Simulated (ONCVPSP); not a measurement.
# An ONCV potential for antimony, from input to tests

Do these settings give a usable potential? It is generated, then checked for transferability, scattering, ghosts and hardness.

Program: ONCVPSP 4.0.1.1 (patched build). Reference atom: LDA (Perdew-Wang 92), scalar-relativistic, spherical and spin-unpolarised. All values are calculated.

15 further runs of the same task are left out: 9 that didn't finish, 6 set aside as unsound or not needed.

**1. The design**

Typed settings, in words:

```
element                 : antimony (Sb, Z = 51)
type                    : optimised norm-conserving Vanderbilt (ONCV)
frozen core             : [Ar] 3d10
valence charge          : 23
reference configuration : 4s2 4p6 4d10 5s2 5p3
partial waves           : 4s+5s: rc 1.30 bohr, ncon 4, nbas 7, qcut 8.6 1/bohr, 2 projectors; 4p+5p: rc 1.25 bohr, ncon 4, nbas 9, qcut 11.9 1/bohr, 2 projectors; 4d: rc 1.50 bohr, ncon 4, nbas 8, qcut 12.2 1/bohr, 2 projectors, debl 0.9 Ha
local potential         : polynomial inside 1.05 bohr (lpopt 5, dvloc0 0 Ha)
core correction         : Teter function, fcfact 6, rcfact 1.4
```

The nodes and maxima of the atom's own shells, from an earlier all-electron run, set the scale for the radii.

All-electron outer shells of the reference configuration (LDA (PZ), scalar-relativistic, ld1.x):

```
shell  level (eV)  outermost node (bohr)  outermost maximum (bohr)
   3p     -749.96                   0.13                      0.30
   3d     -516.13                      –                      0.24
   4s     -148.49                   0.39                      0.73
   4p     -101.60                   0.39                      0.76
   4d      -33.55                   0.38                      0.84
   5s      -13.09                   0.95                      1.88
   5p       -5.00                   1.04                      2.32
```

**2. The generation run**

Contents of Sb.dat:

```
# ATOM AND REFERENCE CONFIGURATION
# atsym  z   nc   nv     iexc    psfile
  Sb 51.00    6    5  -001012      upf
#
#   n    l    f
    1    0    2.00
    2    0    2.00
    2    1    6.00
    3    0    2.00
    3    1    6.00
    3    2   10.00
    4    0    2.00
    4    1    6.00
    4    2   10.00
    5    0    2.00
    5    1    3.00
#
# PSEUDOPOTENTIAL AND OPTIMIZATION
# lmax
    2
#
#   l,   rc,      ep,       ncon, nbas, qcut
    0    1.30    0.00    4    7    8.60
    1    1.25    0.00    4    9   11.90
    2    1.50    0.00    4    8   12.20
#
# LOCAL POTENTIAL
# lloc, lpopt,  rc(5),   dvloc0
    4    5    1.05    0.00
#
# VANDERBILT-KLEINMAN-BYLANDER PROJECTORs
# l, nproj, debl
    0    2    0.70
    1    2    2.70
    2    2    0.90
#
# MODEL CORE CHARGE
# icmod, fcfact, rcfact
    3    6.00    1.40
#
# LOG DERIVATIVE ANALYSIS
# epsh1, epsh2, depsh
   -7.00    5.00    0.04
#
# OUTPUT GRID
# rlmax, drl
    6.00    0.01
#
# TEST CONFIGURATIONS
# ncnf
    4
# nvcnf
#   n    l    f
    5
    4    0    2.00
    4    1    6.00
    4    2   10.00
    5    0    2.00
    5    1    2.00
#
    5
    4    0    2.00
    4    1    6.00
    4    2   10.00
    5    0    2.00
    5    1    1.00
#
    5
    4    0    2.00
    4    1    6.00
    4    2   10.00
    5    0    2.00
    5    1    0.00
#
    5
    4    0    2.00
    4    1    6.00
    4    2    9.00
    5    0    2.00
    5    1    3.00
#
```

On the command line:

```sh
$ oncvpsp.x < Sb.dat > Sb.out
```

What the program wrote to Sb.out (without the consistency checks and plot data):

```text
ONCVPSP  (Optimized Norm-Conservinng Vanderbilt PSeudopotential)
scalar-relativistic version 4.0.1.1, modified

#   n    l    f        energy (Ha)
    1    0    2.00    -1.1124318E+03
    2    0    2.00    -1.6931371E+02
    2    1    6.00    -1.5209100E+02
    3    0    2.00    -3.3174951E+01
    3    1    6.00    -2.7560328E+01
    3    2   10.00    -1.8966996E+01
    4    0    2.00    -5.4571086E+00
    4    1    6.00    -3.7339552E+00
    4    2   10.00    -1.2332450E+00
    5    0    2.00    -4.8087633E-01
    5    1    3.00    -1.8347678E-01

Reference configufation results
  iterations    25
  all-electron total energy (Ha)   -6.47596762D+03

Begin loop to  construct optimized pseudo wave functions
and semi-local pseudopoentials for all angular momenta

Calculating optimized projector #   1

 for l=   0

    Fraction of norm inside rc  0.956653
    Optimizing pswf for qcut=   8.59 a_B^-1,  ecut=  36.89 Ha
    Residual kinetic energy error=  7.21D-05 Ha

    Energy error per electron        Cutoff
         Ha          eV             Ha
         0.01000     0.27211       24.05
         0.00100     0.02721       30.59
         0.00010     0.00272       35.90
         0.00001     0.00027       74.55

Calculating optimized projector #   2

 for l=   0

    Fraction of norm inside rc  0.084431
    Optimizing pswf for qcut=   8.59 a_B^-1,  ecut=  36.89 Ha
    Residual kinetic energy error=  1.25D-04 Ha

    Energy error per electron        Cutoff
         Ha          eV             Ha
         0.01000     0.27211       22.01
         0.00100     0.02721       30.71
         0.00010     0.00272       38.55
         0.00001     0.00027       88.61

Calculating optimized projector #   1

 for l=   1

    Fraction of norm inside rc  0.901455
    Optimizing pswf for qcut=  11.90 a_B^-1,  ecut=  70.86 Ha
    Residual kinetic energy error=  2.11D-07 Ha

    Energy error per electron        Cutoff
         Ha          eV             Ha
         0.01000     0.27211       20.47
         0.00100     0.02721       43.85
         0.00010     0.00272       53.81
         0.00001     0.00027       61.06

Calculating optimized projector #   2

 for l=   1

    Fraction of norm inside rc  0.036186
    Optimizing pswf for qcut=  11.90 a_B^-1,  ecut=  70.86 Ha
    Residual kinetic energy error=  1.55D-07 Ha

    Energy error per electron        Cutoff
         Ha          eV             Ha
         0.01000     0.27211       15.48
         0.00100     0.02721       32.96
         0.00010     0.00272       48.97
         0.00001     0.00027       58.49

WARNING wellstate: negative energy specified for n= 5 l=  2
WARNING scattering state with energy  0.25000000
WARNING will be used for the first projector

   Wellstate for l =  2  n =  5
     eigenvalue =   0.2500
     asymptotic potential =   0.7500
     half-point radius =  5.4514

Calculating optimized projector #   1

 for l=   2

    Fraction of norm inside rc  0.870066
    Optimizing pswf for qcut=  12.21 a_B^-1,  ecut=  74.50 Ha
    Residual kinetic energy error=  1.09D-08 Ha

    Energy error per electron        Cutoff
         Ha          eV             Ha
         0.01000     0.27211       36.67
         0.00100     0.02721       45.78
         0.00010     0.00272       53.47
         0.00001     0.00027       59.96

Calculating optimized projector #   2

 for l=   2

    Fraction of norm inside rc  0.035216
    Optimizing pswf for qcut=  12.21 a_B^-1,  ecut=  74.50 Ha
    Residual kinetic energy error=  1.24D-09 Ha

    Energy error per electron        Cutoff
         Ha          eV             Ha
         0.01000     0.27211       26.15
         0.00100     0.02721       37.13
         0.00010     0.00272       46.57
         0.00001     0.00027       54.63

Construct Vanderbilt / Kleinmman-Bylander projectors

B matrix Hermiticity error, ll=   0
   1   2    1.0476E-03

  Orthonormal projector coefficients  1.6303E+01  2.8903E+00

B matrix Hermiticity error, ll=   1
   1   2    5.1725E-04

  Orthonormal projector coefficients  1.0386E+01  1.5629E+00

B matrix Hermiticity error, ll=   2
   1   2    1.4750E-04

  Orthonormal projector coefficients -4.6019E+01  1.1665E+00

Model core correction analysis
  based on d2Exc/dn_idn_j

d2excae - all-electron derivatives

   -3.312788D-02   -3.071515D-02   -2.416285D-02   -3.023818D-03
   -1.591893D-03
   -3.071522D-02   -2.931723D-02   -2.421776D-02   -3.634471D-03
   -1.799693D-03
   -2.416297D-02   -2.421782D-02   -2.270314D-02   -6.770483D-03
   -3.407791D-03
   -3.023821D-03   -3.634430D-03   -6.770218D-03   -2.240231D-02
   -1.840930D-02
   -1.591909D-03   -1.799695D-03   -3.407704D-03   -1.840899D-02
   -2.009312D-02

d2excps - pseudofunction derivatives with no core correction

   -4.330472D-02   -3.642304D-02   -2.706584D-02   -4.311208D-03
   -2.100404D-03
   -3.642339D-02   -3.441420D-02   -2.721377D-02   -4.223733D-03
   -2.165284D-03
   -2.706617D-02   -2.721390D-02   -2.475692D-02   -7.167315D-03
   -3.648709D-03
   -4.311402D-03   -4.223712D-03   -7.167053D-03   -2.247677D-02
   -1.840814D-02
   -2.100463D-03   -2.165299D-03   -3.648624D-03   -1.840782D-02
   -2.008009D-02

rms 2nd derivative error    3.091717E-03

rmatch, rhocmatch    0.5213   49.0749

Teter function model core charge with specified parameters

d2excps - pseudofunction derivatives with core correction

   -2.986562D-02   -2.839171D-02   -2.217175D-02   -2.876131D-03
   -1.528905D-03
   -2.839170D-02   -2.858452D-02   -2.358298D-02   -3.441232D-03
   -1.773760D-03
   -2.217178D-02   -2.358302D-02   -2.247917D-02   -6.696730D-03
   -3.407171D-03
   -2.876120D-03   -3.441185D-03   -6.696463D-03   -2.231506D-02
   -1.834906D-02
   -1.528912D-03   -1.773759D-03   -3.407082D-03   -1.834875D-02
   -2.005234D-02

rms 2nd derivative error    1.112057E-03

Pseudoatom total energy -240.483484

Diagnostic tests using Vanderbilt-Kleinman-Bylander pseudopotentials
  1 or more projectors used as specified by nproj input data

   l    rcore       rmatch      e in        delta e   norm test  slope test

   0   1.3020205   1.3415526  -5.4571086   0.0000092   1.0002957   1.0002756
   0   1.3020205   1.3415526  -0.4808763   0.0000153   1.0000719   1.0000565

   1   1.2561165   1.2942549  -3.7339552   0.0000001   1.0002493   1.0002634
   1   1.2561165   1.2942549  -0.1834768   0.0000154   1.0001104   1.0000904

   2   1.5030359   1.5486713  -1.2332450   0.0209834   0.9949701   1.0063467
   2   1.5030359   1.5486713   0.2500000   0.0353350   0.9963474   0.9963474

 Testing for bound ghosts
   n   l    E NL Schr. Eq   E Basis Diag.   E Cutoff

   1   0       -5.457099       -5.457098    112.48
   2   0       -0.480861       -0.423892    112.48

   2   1       -3.733955       -3.733951    251.39
   3   1       -0.183461       -0.006638    251.39

       2                       -9.033634    153.01  WARNING - GHOST(-)
   3   2       -1.212262       -1.212178    153.01

 Testing for highly-localized positive-energy ghosts
       l    <radius>/rc     E Basis Diag.   E Cutoff

       0        0.942281       12.735354    112.48  WARNING - GHOST(+)

Test configuration 0

   n   l     f        eae           eps        diff
   1   0  2.0000-1112.43179890
   2   0  2.0000 -169.31370645
   2   1  6.0000 -152.09100137
   3   0  2.0000  -33.17495119
   3   1  6.0000  -27.56032824
   3   2 10.0000  -18.96699558
   4   0  2.0000   -5.45710855   -5.45709932    9.23D-06
   4   1  6.0000   -3.73395521   -3.73395506    1.49D-07
   4   2 10.0000   -1.23324501   -1.21226160    2.10D-02
   5   0  2.0000   -0.48087633   -0.48086108    1.53D-05
   5   1  3.0000   -0.18347678   -0.18346136    1.54D-05

    Total energies and differences
      AE_ref= -6.47596762D+03  AE_tst= -6.47596762D+03  dif=  0.00D+00
      PS_ref= -2.40483484D+02  PS_tst= -2.40483484D+02  dif=  8.53D-14
      PSP excitation error= -8.53D-14

Test configuration 1

   n   l     f        eae           eps        diff
   1   0  2.0000-1112.75006273
   2   0  2.0000 -169.63032080
   2   1  6.0000 -152.40782430
   3   0  2.0000  -33.49107199
   3   1  6.0000  -27.87646736
   3   2 10.0000  -19.28309471
   4   0  2.0000   -5.77227502   -5.77213838    1.37D-04
   4   1  6.0000   -4.04897430   -4.04882659    1.48D-04
   4   2 10.0000   -1.54711822   -1.52596796    2.12D-02
   5   0  2.0000   -0.77002184   -0.76998048    4.14D-05
   5   1  2.0000   -0.44936726   -0.44934052    2.67D-05

    Total energies and differences
      AE_ref= -6.47596762D+03  AE_tst= -6.47565470D+03  dif=  3.13D-01
      PS_ref= -2.40483484D+02  PS_tst= -2.40170515D+02  dif=  3.13D-01
      PSP excitation error= -5.85D-05

Test configuration 2

   n   l     f        eae           eps        diff
   1   0  2.0000-1113.12290491
   2   0  2.0000 -169.99993192
   2   1  6.0000 -152.77782664
   3   0  2.0000  -33.85961263
   3   1  6.0000  -28.24504062
   3   2 10.0000  -19.65160944
   4   0  2.0000   -6.13853190   -6.13828479    2.47D-04
   4   1  6.0000   -4.41485119   -4.41447955    3.72D-04
   4   2 10.0000   -1.91065275   -1.88921138    2.14D-02
   5   0  2.0000   -1.09574510   -1.09566751    7.76D-05
   5   1  1.0000   -0.74994719   -0.74990004    4.71D-05

    Total energies and differences
      AE_ref= -6.47596762D+03  AE_tst= -6.47505763D+03  dif=  9.10D-01
      PS_ref= -2.40483484D+02  PS_tst= -2.39573321D+02  dif=  9.10D-01
      PSP excitation error= -1.74D-04

Test configuration 3

   n   l     f        eae           eps        diff
   1   0  2.0000-1113.54072739
   2   0  2.0000 -170.41273884
   2   1  6.0000 -153.19123021
   3   0  2.0000  -34.27065028
   3   1  6.0000  -28.65612703
   3   2 10.0000  -20.06262351
   4   0  2.0000   -6.54566880   -6.54536441    3.04D-04
   4   1  6.0000   -4.82131458   -4.82065491    6.60D-04
   4   2 10.0000   -2.31340346   -2.29154797    2.19D-02
   5   0  2.0000   -1.44775039   -1.44764282    1.08D-04

    Total energies and differences
      AE_ref= -6.47596762D+03  AE_tst= -6.47414698D+03  dif=  1.82D+00
      PS_ref= -2.40483484D+02  PS_tst= -2.38662504D+02  dif=  1.82D+00
      PSP excitation error= -3.49D-04

Test configuration 4

   n   l     f        eae           eps        diff
   1   0  2.0000-1113.06621374
   2   0  2.0000 -169.96382833
   2   1  6.0000 -152.74020207
   3   0  2.0000  -33.81028823
   3   1  6.0000  -28.19571607
   3   2 10.0000  -19.60531205
   4   0  2.0000   -6.04656041   -6.04361672    2.94D-03
   4   1  6.0000   -4.31227335   -4.30892876    3.34D-03
   4   2  9.0000   -1.77981967   -1.75393099    2.59D-02
   5   0  2.0000   -0.85153402   -0.85113755    3.96D-04
   5   1  3.0000   -0.50348081   -0.50322772    2.53D-04

    Total energies and differences
      AE_ref= -6.47596762D+03  AE_tst= -6.47446816D+03  dif=  1.50D+00
      PS_ref= -2.40483484D+02  PS_tst= -2.39006958D+02  dif=  1.48D+00
      PSP excitation error=  2.29D-02
```

Wall time 5.9 s (1 thread of Neoverse-N1, shared host).

The projector energies used in the d channel were -1.233, 0.250 Ha; the program set a typed value aside.

All-electron and pseudo partial waves u(r) = r·R(r), from the program's wave files:

```csv
r (bohr),4d AE,4d PS,4s AE,4s PS
0.075,-0.2035,0.0071,0.4809,0.1531
0.150,-0.5168,0.0517,-0.0974,0.3091
0.225,-0.5477,0.1515,-0.7091,0.4686
0.300,-0.3302,0.2973,-0.6239,0.6294
0.375,-0.0033,0.4607,-0.1307,0.7856
0.450,0.3286,0.6121,0.4325,0.9284
0.525,0.6100,0.7349,0.8843,1.0476
0.600,0.8210,0.8294,1.1710,1.1343
0.675,0.9608,0.9051,1.3028,1.1812
0.750,1.0394,0.9701,1.3167,1.1856
0.825,1.0694,1.0238,1.2523,1.1489
0.900,1.0633,1.0568,1.1423,1.0765
0.975,1.0319,1.0582,1.0113,0.9774
1.050,0.9838,1.0239,0.8758,0.8622
1.125,0.9254,0.9607,0.7457,0.7420
1.200,0.8616,0.8834,0.6266,0.6260
1.275,0.7958,0.8056,0.5211,0.5209
1.350,0.7304,0.7340,0.4297,0.4296
1.425,0.6670,0.6692,0.3518,0.3517
1.500,0.6065,0.6091,0.2865,0.2864
1.575,0.5497,0.5527,0.2322,0.2321
1.650,0.4968,0.5001,0.1874,0.1873
1.725,0.4480,0.4514,0.1507,0.1506
1.800,0.4032,0.4067,0.1208,0.1208
1.875,0.3623,0.3658,0.0967,0.0966
1.950,0.3251,0.3286,0.0772,0.0771
```

Densities times 4π (e/bohr³); a dash where the program caps the true core:

```
r (bohr)  pseudo valence  true core  model core
   0.075           10.28          –       284.7
   0.225           20.94          –       217.4
   0.375           39.71      292.6       124.9
   0.525           48.07      46.86       52.15
   0.675           42.81      5.746       14.73
   0.825           32.02     0.6663       2.395
   0.975           20.79    0.07733      0.1338
   1.125           11.66   0.009156    0.001526
   1.275           6.194   0.001114    0.004617
   1.425           3.529  0.0001387   0.0001075
   1.575           2.201  1.787e-05    0.000268
   1.725           1.482  2.292e-06   7.987e-05
   1.875           1.064  3.036e-07   9.877e-06
```

**3. Transferability, from the output's test configurations**

Energies count from the reference configuration 4s2 4p6 4d10 5s2 5p3; the error is all-electron less pseudo.

```csv
valence configuration,charge,ΔE all-electron (eV),error AE − PS (meV)
4s2 4p6 4d10 5s2 5p2,+1,8.515,-1.6
4s2 4p6 4d10 5s2 5p1,+2,24.762,-4.7
4s2 4p6 4d10 5s2 5p0,+3,49.542,-9.5
4s2 4p6 4d9 5s2 5p3,+1,40.801,+623
```

**4. Logarithmic derivatives**

Taken from the files of the generation run. The phase is arctan(r·R′/R) of the radial function R, unwrapped, with energies in Ha. A pole is an energy at which the radial function vanishes at the test radius. The pseudo phase is shifted by a multiple of π to meet the all-electron one at the reference energy. Levels narrower than the energy grid can be missing from the poles. The last column is the largest difference on the grid between −0.5 and +0.5 Ha.

| channel | radius (bohr) | reference (Ha) | poles AE | poles PS | window around the reference with phases within 0.05 rad (Ha) | largest difference near zero (rad) |
| --- | --- | --- | --- | --- | --- | --- |
| s | 1.32 | -0.48 | -4.81 | -4.81 | the whole range | 0.000 |
| p | 1.27 | -0.18 | -2.58 | -2.58 | the whole range | 0.000 |
| d | 1.52 | -1.23 | -0.50 | -0.47 | -1.7 to 2.5 | 0.007 |

Phases (rad) along the scan:

```csv
E (Ha),d AE,d PS,s AE,s PS
-6.96,1.339,1.343,0.884,0.884
-6.32,1.321,1.325,0.066,0.066
-5.68,1.300,1.302,-1.184,-1.184
-5.04,1.270,1.273,-1.514,-1.515
-4.40,1.230,1.233,-1.643,-1.643
-3.76,1.167,1.171,-1.721,-1.721
-3.12,1.052,1.059,-1.784,-1.784
-2.48,0.768,0.785,-1.845,-1.845
-1.84,-0.282,-0.227,-1.913,-1.913
-1.20,-1.272,-1.254,-2.001,-2.001
-0.56,-1.554,-1.546,-2.125,-2.125
0.08,-1.694,-1.688,-2.322,-2.322
0.72,-1.809,-1.801,-2.657,-2.657
1.36,-1.944,-1.933,-3.179,-3.181
2.00,-2.163,-2.140,-3.709,-3.712
2.64,-2.627,-2.571,-4.053,-4.056
3.28,-3.468,-3.389,-4.251,-4.255
3.92,-4.058,-4.018,-4.373,-4.378
4.56,-4.317,-4.297,-4.455,-4.459
```

**5. Plane-wave cutoff and ghosts**

From the same output: the cutoffs (Ha) at which the residual kinetic energy of the hardest occupied pseudo-wave falls to 1 and 0.1 mHa per electron are 46 Ha and 54 Ha.

The program's own ghost test: GHOST(-) flagged for d at -245.8 eV; GHOST(+) flagged for s at 346.5 eV.

Cutoff (Ha) at which the first wave of each channel reaches a given error (Ha per electron):

| error | s | p | d |
| --- | --- | --- | --- |
| 1.0e-02 | 24.0 | 20.5 | 36.7 |
| 3.2e-03 | 27.6 | 36.8 | 41.4 |
| 1.0e-03 | 30.6 | 43.9 | 45.8 |
| 3.2e-04 | 33.2 | 49.3 | 49.8 |
| 1.0e-04 | 35.9 | 53.8 | 53.5 |
| 3.2e-05 | 52.8 | 57.6 | 56.8 |
| 1.0e-05 | 74.5 | 61.1 | 60.0 |

**6. What came out**

| quantity | value |
| --- | --- |
| cutoffs for 1 and 0.1 mHa per electron, occupied waves | 46 Ha and 54 Ha |
| bound ghosts | d at -245.82 eV |
| GHOST(+) flags | s at 347 eV |
| largest miss of a reference level | 571 meV (4d) |
| largest test error (AE − PS) | +623 meV, for 4s2 4p6 4d9 5s2 5p3 |
| largest phase difference near zero energy, channels read | 0.007 rad |
| rms error of d²Exc/dn², without and with the model core | 3.09 and 1.11 mHa |
| projector energies reset by the program | d: -1.233, 0.250 Ha |

**Reading.** It has a bound ghost (d), a state that the atom doesn't have, and that rules the file out. Already in the reference configuration the 4d level is off by 571 meV. The worst unpolarised test, 4s2 4p6 4d9 5s2 5p3, is off by 623 meV on 40.8 eV; by total energies transferability rates as poor. The potential is hard: the looser tolerance needs 46 Ha. Near zero energy the phases of the channels with partial waves agree within 0.007 rad. The program also flags highly localised states, GHOST(+) (s). All of this concerns the isolated atom, not yet a solid.
